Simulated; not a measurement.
# Si4F: further runs on a relaxed guess

Aim: for this structure of Si4F, compute bands, density of states and charges.

Method: DFT PBE, scalar-relativistic, plane waves, PAW.

1 further run of the same task is left out (set aside as unsound or not needed).

### 1 The system as given

Symmetry: Im-3m, No. 229, cubic system. The conventional cell has a = 5.495 Å, b = 5.495 Å, c = 5.495 Å, α = 90.00°, β = 90.00°, γ = 90.00°. Si (site symmetry -3m) has 2 F at 2.38 Å as nearest neighbours. Around F (site symmetry m-3m) lie 8 Si at 2.38 Å.

As a file:

```cif
data_structure
_symmetry_space_group_name_H-M 'Im-3m'
_symmetry_Int_Tables_number 229
_cell_length_a 5.4946
_cell_length_b 5.4946
_cell_length_c 5.4946
_cell_angle_alpha 90.000
_cell_angle_beta 90.000
_cell_angle_gamma 90.000
_cell_volume 165.88
loop_
_atom_site_label
_atom_site_type_symbol
_atom_site_symmetry_multiplicity
_atom_site_Wyckoff_symbol
_atom_site_fract_x
_atom_site_fract_y
_atom_site_fract_z
_atom_site_occupancy
Si1 Si 8 c 0.25000 0.25000 0.25000 1
F1 F 2 a 0.00000 0.00000 0.00000 1
```

The cell was relaxed beforehand at this level, from a database cell with other species swapped in; it needn't be the stable form of this composition. At a tolerance of 0.05 Å it has space group Im-3m (No. 229); it has 16.59 Å³/atom, an uncorrected energy of +0.44 eV/atom over the elements.

### 2 Static run: bands, density of states and charges

input.yaml reads:

```yaml
crystal:
  lattice:
    - [-2.747281899, 2.747281899, 2.747281899]
    - [2.747281899, -2.747281899, 2.747281899]
    - [2.747281899, 2.747281899, -2.747281899]
  atoms:
    - { symbol: Si, position: [0.5, 0.5, 0.5] }
    - { symbol: Si, position: [0.5, 0.0, 0.0] }
    - { symbol: Si, position: [0.0, 0.0, 0.5] }
    - { symbol: Si, position: [0.0, 0.5, 0.0] }
    - { symbol: F, position: [0.0, 0.0, 0.0] }
basis:
  ecutwfc: 420
kpoints:
  mp_grid: { grid: [10, 10, 10] }
  band_path:
    path:
      - [[0.0, 0.0, 0.0], [0.5, -0.5, 0.5], [0.0, 0.0, 0.5], [0.0, 0.0, 0.0], [0.25, 0.25, 0.25], [0.5, -0.5, 0.5]]
      - [[0.25, 0.25, 0.25], [0.0, 0.0, 0.5]]
    npoints: 14
hamiltonian:
  xc: pbe
scf:
  occupations: { method: gaussian, width: 0.1 }
  n_extra_bands: 12
output:
  forces: true
  stress: true
  eigenvalues: true
  populations: true
  dos: { projected: true, de: 0.02, nscf_kmesh: { grid: [12, 12, 12] } }
  bader: true
  write_density: true
  write_potential: true
  elf: true
  volumetric_format: npy
```

Command:

```sh
dft run input.yaml --threads 1 --pin off --max-ram 2560MiB --backend cpu --events-out ev --progress --plain --runs-dir out
```

The program printed:

```text
Warning: RAYON_NUM_THREADS=1 ignored (pool sized by the plan → 1); use --threads N
scf.n_extra_bands = 12 over 12 filled bands (N_el = 23.0): the run solves 24 bands
Engine: dft, x86_64-unknown-linux-gnu
Pseudopotentials: kind: paw
Pseudopotential: Si, paw, valence charge 4, recommended cutoff 420 eV (normal), Si.paw
Pseudopotential: F, paw, valence charge 7, recommended cutoff 420 eV (normal), F.paw
Functional definition: PBE
  parameter kappa = 0.804
  parameter beta = 0.06672455060314922
  exchange = pbe_x(kappa = kappa, mu = beta*pi^2/3)
  correlation = pbe_c(beta = beta)
Crystal: 5 atoms, lattice volume = 82.941 Å³
Basis set: ecut = 420 eV, 1601 PW (Γ), exchange–correlation on 64×64×64 points (8 copies of the dense FFT grid, shifted against one another)
Bands: 24, of which v1, the nominal top of the filled ones, is band 12 counted from 1 (11 counted from 0)
Symmetry: 48 space group operations
Space group: Im-3m (ITA 229), of the structure as read, at distance tolerance 4.4e-5 Å
k-points: 47 of 1000
Non-local potential: Si, projectors of the file, l = 0: 2, l = 1: 2, l = 2: 2
Non-local potential: F, projectors of the file, l = 0: 2, l = 1: 2, l = 2: 1
PAW form: soft (Blöchl's): semilocal exchange-correlation on the pseudo side does not see the compensation charge
PAW one-centre angular grid: Si, 110 points (default); XC on 64 Gauss nodes
PAW one-centre angular grid: F, 110 points (default); XC on 64 Gauss nodes
Initial density: superposition of atomic densities (neutral atoms: chi_scale 0, normalization atom), corrected by the library's trained network
Initial wavefunctions: pseudopotential atomic-orbital guess
Functional: x = pbe(κ = 0.804, μ = 0.2195149727645171), c = pbe(β = 0.06672455060314922)
SCF iter   1: F=—  HF=-3346.671902 eV  |F-HF|=—  |Δ(HF+E_count)|=         —  Δρ=1.21e-2  dr2=1.71e-1  ethr=1.77e-3  ⟨swp⟩=5.4  Hψ=5848  notcnv=0  defer=54
preconditioner: auto → Kerker (q_TF=auto, 2.203 Å⁻¹)  [metal: Δε(μ)=0.012 eV  Ē_g=10.573 eV  σ=0.100 eV  W_gap=0.07  n_scr=12 (ndim 8)  ℏωp=18.7 eV  f_vac=0.000  D(μ)=3.16/eV (n_scr^D=18)]
SCF iter   2: F=—  HF=-3346.647107 eV  |F-HF|=—  |Δ(HF+E_count)|=   2.48e-2  Δρ=5.46e-3  dr2=5.71e-2  ethr=7.45e-4  ⟨swp⟩=1.7  Hψ=1546  notcnv=0  defer=91
SCF iter   3: F=—  HF=-3346.632208 eV  |F-HF|=—  |Δ(HF+E_count)|=   1.49e-2  Δρ=1.17e-3  dr2=3.50e-3  ethr=2.48e-4  ⟨swp⟩=1.7  Hψ=1122  notcnv=0  defer=91
SCF iter   4: F=—  HF=-3346.631265 eV  |F-HF|=—  |Δ(HF+E_count)|=   9.42e-4  Δρ=3.15e-4  dr2=5.78e-5  ethr=1.52e-5  ⟨swp⟩=2.5  Hψ=1378  notcnv=0  defer=102
SCF iter   5: F=—  HF=-3346.631250 eV  |F-HF|=—  |Δ(HF+E_count)|=   1.52e-5  Δρ=5.55e-5  dr2=2.07e-6  ethr=2.51e-7  ⟨swp⟩=2.3  Hψ=1379  notcnv=0  defer=102
SCF iter   6: F=—  HF=-3346.631251 eV  |F-HF|=—  |Δ(HF+E_count)|=   9.66e-7  Δρ=1.57e-5  dr2=2.08e-7  ethr=9.01e-9  ⟨swp⟩=2.7  Hψ=1514  notcnv=0  defer=102
SCF iter   7: F=-3346.631251 eV  HF=-3346.631251 eV  |F-HF|=1.96e-10  |Δ(HF+E_count)|=   1.15e-7  Δρ=1.20e-6  dr2=8.54e-10  ethr=4.35e-10  ⟨swp⟩=13.5  Hψ=7971  notcnv=0
SCF 1 converged in 7 iterations: F = -3346.631251 eV  dr2 = 8.54e-10
NSCF: frozen V_eff on 86 k-points
NSCF: frozen V_eff on 72 k-points
SCF converged after 7 iterations
Free energy (F): -3346.631251 eV
Harris-Foulkes:  -3346.631251 eV  (|F-HF|=1.96e-10)
Internal energy: -3346.613717 eV  (E = F + TS)
E sigma→0 (E₀):  -3346.622484 eV
Entropy (-TS):   -0.017534 eV (-3.507 meV/atom)
Fermi energy:    7.207149 eV
--- Per-component energies (eV) ---
  E_band       = 3.635825
  E_kinetic    = 358.886905
  E_local      = -843.896284  (includes V_loc(G=0)·N_el)
  E_nonlocal   = 176.068686
  E_hartree    = 335.109197
  E_xc         = -297.682827
  E_vxc        = -285.272493  (∫ρ·V_xc dr)
  E_paw        = -2247.857602  (= ΣΔE_a)
  E_vpaw       = -72.370946  (= ΣTr[D̂ρ^β])
  E_aug_tail   = 0.002069  (compensation charges beyond the density's cutoff)
  E_ewald      = -827.243862
  E_smearing   = -0.017534  (= −TS)
  E_closure    = 0.000000  (closes the sum)
  Σ components = -3346.631251   (vs F -3346.631251, Δ=0.00e0)
--- Forces (eV/Å), atoms counted from 1 ---
  atom   1  Si     0.00000000     0.00000000     0.00000000
  atom   2  Si     0.00000000    -0.00000000    -0.00000000
  atom   3  Si    -0.00000000     0.00000000    -0.00000000
  atom   4  Si     0.00000000    -0.00000000     0.00000000
  atom   5  F     -0.00000000     0.00000000     0.00000000
  max |Σ_I F_I| component: 1.03e-30 eV/Å
--- Stress (GPa, compression-positive) ---
        0.014697      -0.000000       0.000000
        0.000000       0.014697       0.000000
       -0.000000       0.000000       0.014697
  P = ⅓ Tr σ = 0.0147 GPa (0.147 kbar)
--- Band table (eV; the first three rows and the last of 47) ---
  k-point 0: bands = ["-18.2023", "-3.6649", "-0.8765", "-0.8765", "-0.8765", "2.7740", "2.7740", "2.7740", "4.8209", "4.8209", "4.8209", "7.3413", "7.3413", "7.3413", "9.3703", "9.3703", "13.1598", "13.7494", "13.7494", "13.7494", "14.0432", "14.0432", "17.3810", "17.8017"]
  k-point 1: bands = ["-18.2006", "-3.6338", "-0.9526", "-0.8803", "-0.8739", "2.5174", "2.5402", "2.9023", "4.8116", "4.9817", "5.2457", "7.1376", "7.2735", "7.4321", "9.6495", "9.7777", "12.3941", "12.8475", "13.4831", "13.7825", "14.8276", "15.6192", "16.9046", "17.2514"]
  k-point 2: bands = ["-18.1965", "-3.5417", "-1.1324", "-0.9264", "-0.8679", "2.0649", "2.1161", "3.2149", "4.8005", "5.2267", "6.1982", "6.7831", "7.1472", "7.7134", "10.3250", "10.8470", "11.2163", "11.7631", "13.8669", "14.2195", "15.7443", "15.7505", "15.9170", "16.9465"]
  k-point 46: bands = ["-18.1720", "-2.4715", "-2.4715", "-2.4715", "1.9776", "1.9776", "2.4335", "2.4335", "2.4335", "4.0983", "7.1286", "7.1286", "7.1286", "7.5126", "13.7117", "13.7117", "13.7117", "15.1253", "15.1253", "15.1253", "15.5557", "15.5557", "15.5557", "16.2903"]
--- Löwdin populations: 5 sites ---
  site symbol       q [e]
     0     Si      3.8470
     1     Si      3.8470
     2     Si      3.8470
     3     Si      3.8470
     4      F      7.4042
  spilling = 0.009028 (of n_electrons = 23.000000)
--- Bader charges: 5 sites ---
  site symbol  charge [e]  shift [e]
     0     Si      0.2121     0.0000
     1     Si      0.2121     0.0000
     2     Si      0.2121     0.0000
     3     Si      0.2121     0.0000
     4      F     -0.8485     0.0001
  estimated error of the sums over rays = 2.3e-4 e
```

Run time: 21 s. Hardware: 1 thread of Intel Xeon 6975P-C (Granite Rapids), shared host; peak memory 0.45 GiB.

By site:

```tsv
atom	Löwdin electrons	Bader charge (e)	Bader volume (Å³)
Si1	3.85	+0.21	18.4
Si2	3.85	+0.21	18.4
Si3	3.85	+0.21	18.4
Si4	3.85	+0.21	18.4
F5	7.40	-0.85	9.4
```

The Löwdin counts miss 0.21 of the 23 electrons, which the atomic orbitals do not span, so they are no charges.

bands.tsv at the labelled points (eV, zero at the Fermi level; the bands nearest the Fermi level):

```
point  band 8  band 9  band 10  band 11  band 12  band 13  band 14  band 15
    Γ   -4.43   -2.39    -2.39    -2.39     0.13     0.13     0.13     2.16
    H   -4.77   -4.77    -3.11    -0.08    -0.08    -0.08     0.30     6.50
    N   -3.30   -2.60    -2.34    -0.26     1.02     1.31     1.91     2.03
    Γ   -4.43   -2.39    -2.39    -2.39     0.13     0.13     0.13     2.16
    P   -5.71    0.61     0.61     0.78     0.78     0.78     2.09     2.09
    H   -4.77   -4.77    -3.11    -0.08    -0.08    -0.08     0.30     6.50
    P   -5.71    0.61     0.61     0.78     0.78     0.78     2.09     2.09
    N   -3.30   -2.60    -2.34    -0.26     1.02     1.31     1.91     2.03
```

States per cell in windows of 1 eV, from dos.tsv and pdos.tsv (zero at the Fermi level):

| from | to | total | Si 3s | Si 3p | F 2p |
| --- | --- | --- | --- | --- | --- |
| -8 | -7 | 1.38 | 0.37 | 0.38 | 0.57 |
| -7 | -6 | 0.29 | 0.06 | 0.08 | 0.14 |
| -6 | -5 | 3.95 | 1.36 | 1.09 | 1.46 |
| -5 | -4 | 1.08 | 0.44 | 0.40 | 0.23 |
| -4 | -3 | 1.83 | 0.69 | 0.86 | 0.25 |
| -3 | -2 | 1.56 | 0.29 | 1.17 | 0.07 |
| -2 | -1 | 1.85 | 0.24 | 1.47 | 0.09 |
| -1 | 0 | 2.73 | 0.25 | 2.23 | 0.18 |
| 0 | 1 | 2.94 | 0.28 | 2.34 | 0.20 |
| 1 | 2 | 1.43 | 0.16 | 1.13 | 0.07 |
| 2 | 3 | 2.38 | 0.27 | 1.70 | 0.12 |
| 3 | 4 | 1.96 | 0.26 | 1.22 | 0.04 |
| 4 | 5 | 2.26 | 0.25 | 1.29 | 0.02 |
| 5 | 6 | 2.38 | 0.21 | 1.28 | 0.02 |

A further 8 or so states lie below the table's range.

Axes a, b and c in the maps are those of this run's conventional cell (a, b, c = 5.495, 5.495, 5.495 Å).

Density in a lattice plane of the grid's cell (edges 5.49 and 5.49 Å, at 0.250 of the third edge), which holds Si.

Ten even steps from ' ' (0.04 e/Å³) to '@' (0.39 e/Å³):
```
::::--==++##%%##**==--::::::--==**##%%##++==--::
::--==**##@@@@@@%%##++------++##%%@@@@@@##**==--
====**##%%%%##%%@@@@##++==++##@@@@%%##%%%%##**==
****%%%%##==::==##@@@@##**##@@@@##==::==##%%%%**
**##@@@@**..  ..**@@@@##**##@@@@**..  ..**@@@@##
**##@@@@##==::==##%%%%******%%%%##==::==##@@@@##
==++##@@@@%%##%%%%##**======**##%%%%##%%@@@@##++
----++##%%@@@@@@##**==--::--==**##@@@@@@%%##++--
::::--==**##%%##++==--::::::--==++##%%##**==--::
....::==++******==--::......::--==******++==::..
::::--==**##%%##++==--::::::--==++##%%##**==--::
----++##%%@@@@@@##**==--::--==**##@@@@@@%%##++--
==++##@@@@%%##%%%%##**======**##%%%%##%%@@@@##++
**##@@@@##==::==##%%%%******%%%%##==::==##@@@@##
**##@@@@**..  ..**@@@@##**##@@@@**..  ..**@@@@##
****%%%%##==::==##@@@@##**##@@@@##==::==##%%%%**
====**##%%%%##%%@@@@##++==++##@@@@%%##%%%%##**==
::--==**##@@@@@@%%##++------++##%%@@@@@@##**==--
::::--==++##%%##**==--::::::--==**##%%##++==--::
....::--==******++==::......::==++******==--::..
```
Columns run along the first of these edges and rows up along the second, over one cell in 24 and 20 even steps from the bottom left corner. Atoms in the plane (fractional): Si at (0.25, 0.25), Si at (0.75, 0.25), Si at (0.25, 0.75), Si at (0.75, 0.75).

ELF in the same plane.

Ten even steps from ' ' (0.06) to '@' (0.82):
```
    ..--**%%@@@@%%##==::..::==##%%@@@@%%**--..  
..::--**##@@@@@@@@@@##++==++##@@@@@@@@@@##**--::
==++**####**####%%@@@@######@@@@%%####**####**++
##%%%%%%**++****##@@@@@@%%@@@@@@##****++**%%%%%%
%%@@@@%%****@@****%%@@@@%%@@@@%%****@@****%%@@@@
%%@@@@@@##****++**%%%%%%##%%%%%%**++****##@@@@@@
####@@@@%%####**####**++==++**####**####%%@@@@##
==++##@@@@@@@@@@##**--::..::--**##@@@@@@@@@@##++
..::==##%%@@@@%%**--..      ..--**%%@@@@%%##==::
....--++##%%%%##++::          ::++##%%%%##++--..
..::==##%%@@@@%%**--..      ..--**%%@@@@%%##==::
==++##@@@@@@@@@@##**--::..::--**##@@@@@@@@@@##++
####@@@@%%####**####**++==++**####**####%%@@@@##
%%@@@@@@##****++**%%%%%%##%%%%%%**++****##@@@@@@
%%@@@@%%****@@****%%@@@@%%@@@@%%****@@****%%@@@@
##%%%%%%**++****##@@@@@@%%@@@@@@##****++**%%%%%%
==++**####**####%%@@@@######@@@@%%####**####**++
..::--**##@@@@@@@@@@##++==++##@@@@@@@@@@##**--::
    ..--**%%@@@@%%##==::..::==##%%@@@@%%**--..  
      ::++##%%%%##++--......--++##%%%%##++::    
```
Columns run along the first of these edges and rows up along the second, over one cell in 24 and 20 even steps from the bottom left corner. Atoms in the plane (fractional): Si at (0.25, 0.25), Si at (0.75, 0.25), Si at (0.25, 0.75), Si at (0.75, 0.75).

Both are smooth fields of the valence electrons: close to the nuclei they are not physical.

Outside the cores ELF peaks at 0.83 on the Si–Si line, 1.0 Å from Si; 0.81 in the shell around F, 0.6 Å from F.

### 3 Changing settings: xc lda, ecutwfc left out

input.yaml reads:

```yaml
crystal:
  lattice:
    - [-2.747281899, 2.747281899, 2.747281899]
    - [2.747281899, -2.747281899, 2.747281899]
    - [2.747281899, 2.747281899, -2.747281899]
  atoms:
    - { symbol: Si, position: [0.5, 0.5, 0.5] }
    - { symbol: Si, position: [0.5, 0.0, 0.0] }
    - { symbol: Si, position: [0.0, 0.0, 0.5] }
    - { symbol: Si, position: [0.0, 0.5, 0.0] }
    - { symbol: F, position: [0.0, 0.0, 0.0] }
kpoints:
  mp_grid: { grid: [10, 10, 10] }
hamiltonian:
  xc: lda
scf:
  occupations: { method: gaussian, width: 0.1 }
output:
  forces: true
  eigenvalues: true
  stress: true
```

Command:

```sh
dft run input.yaml --threads 1 --pin off --max-ram 2560MiB --backend cpu --events-out ev --progress --plain --runs-dir out
```

The program printed (excerpt; [...] marks lines left out):

```text
Warning: RAYON_NUM_THREADS=1 ignored (pool sized by the plan → 1); use --threads N
[...]
[... 3 set-up lines as earlier in the session ...]
Functional definition: SPW92
[...]
Crystal: 5 atoms, lattice volume = 82.941 Å³
Basis set: ecut = 420 eV, 1601 PW (Γ)
Bands: 17, of which v1, the nominal top of the filled ones, is band 12 counted from 1 (11 counted from 0)
[... 2 set-up lines as earlier in the session ...]
k-points: 47 of 1000
[...]
SCF iter   1: F=—  HF=-3223.847180 eV  |F-HF|=—  |Δ(HF+E_count)|=         —  Δρ=2.01e-2  dr2=3.39e-1  ethr=1.77e-3  ⟨swp⟩=6.0  Hψ=4650  notcnv=0
[...]
SCF iter   7: F=-3223.776970 eV  HF=-3223.776970 eV  |F-HF|=1.17e-10  |Δ(HF+E_count)|=   4.23e-9  Δρ=1.44e-6  dr2=1.46e-9  ethr=4.35e-10  ⟨swp⟩=7.3  Hψ=3681  notcnv=0
[...]
SCF converged after 7 iterations
Free energy (F): -3223.776970 eV
[...]
E sigma→0 (E₀):  -3223.768144 eV
Entropy (-TS):   -0.017652 eV (-3.530 meV/atom)
Fermi energy:    7.001701 eV
[...]
--- Forces (eV/Å), atoms counted from 1 ---
  atom   1  Si    -0.00000000     0.00000000    -0.00000000
  atom   2  Si    -0.00000000    -0.00000000    -0.00000000
  atom   3  Si    -0.00000000     0.00000000    -0.00000000
  atom   4  Si    -0.00000000     0.00000000    -0.00000000
  atom   5  F     -0.00000000     0.00000000     0.00000000
[...]
--- Stress (GPa, compression-positive) ---
       -3.885469      -0.000000      -0.000000
       -0.000000      -3.885469       0.000000
        0.000000      -0.000000      -3.885469
  P = ⅓ Tr σ = -3.8855 GPa (-38.855 kbar)
--- Band table (eV; the first three rows and the last of 47) ---
  k-point 0: bands = ["-18.0806", "-3.8257", "-1.1677", "-1.1677", "-1.1677", "2.5412", "2.5412", "2.5412", "4.6511", "4.6511", "4.6511", "7.1345", "7.1345", "7.1345", "9.1490", "9.1490", "12.9216"]
[...]
```

It took 1.9 s on 1 thread of Intel Xeon 6975P-C (Granite Rapids), shared host; peak memory 0.4 GiB.

```tsv
run	ending	energy change	pressure (GPa)	gap (eV)	force (eV/Å)	cycles	time
step 2	converged	-	0.0	0.00	0.00	7	21 s
variant	converged	not comparable	-3.9	0.00	0.00	7	1.9 s
```

Total energies don't compare across a change of functional; the pressure goes from 0.0 to -3.9 GPa. At this fixed cell a lower pressure means that this functional prefers a smaller volume than the reference.

### 4 Outcome

| quantity | value |
| --- | --- |
| gap | none (metal) |
| states at the Fermi level | 2.77 per eV per cell |
| Bader charges | Si +0.21, F -0.85 e |

In words: Bands cross the Fermi level: a metal at this level of theory. Of the projected weight within 0.25 eV of the Fermi level, the largest part is Si 3p (85 %). Bader charges reach 0.8 e, so charge transfer in this metal is moderate. Spin polarisation is off in the runs that give these values; a magnetic solution could lie lower.
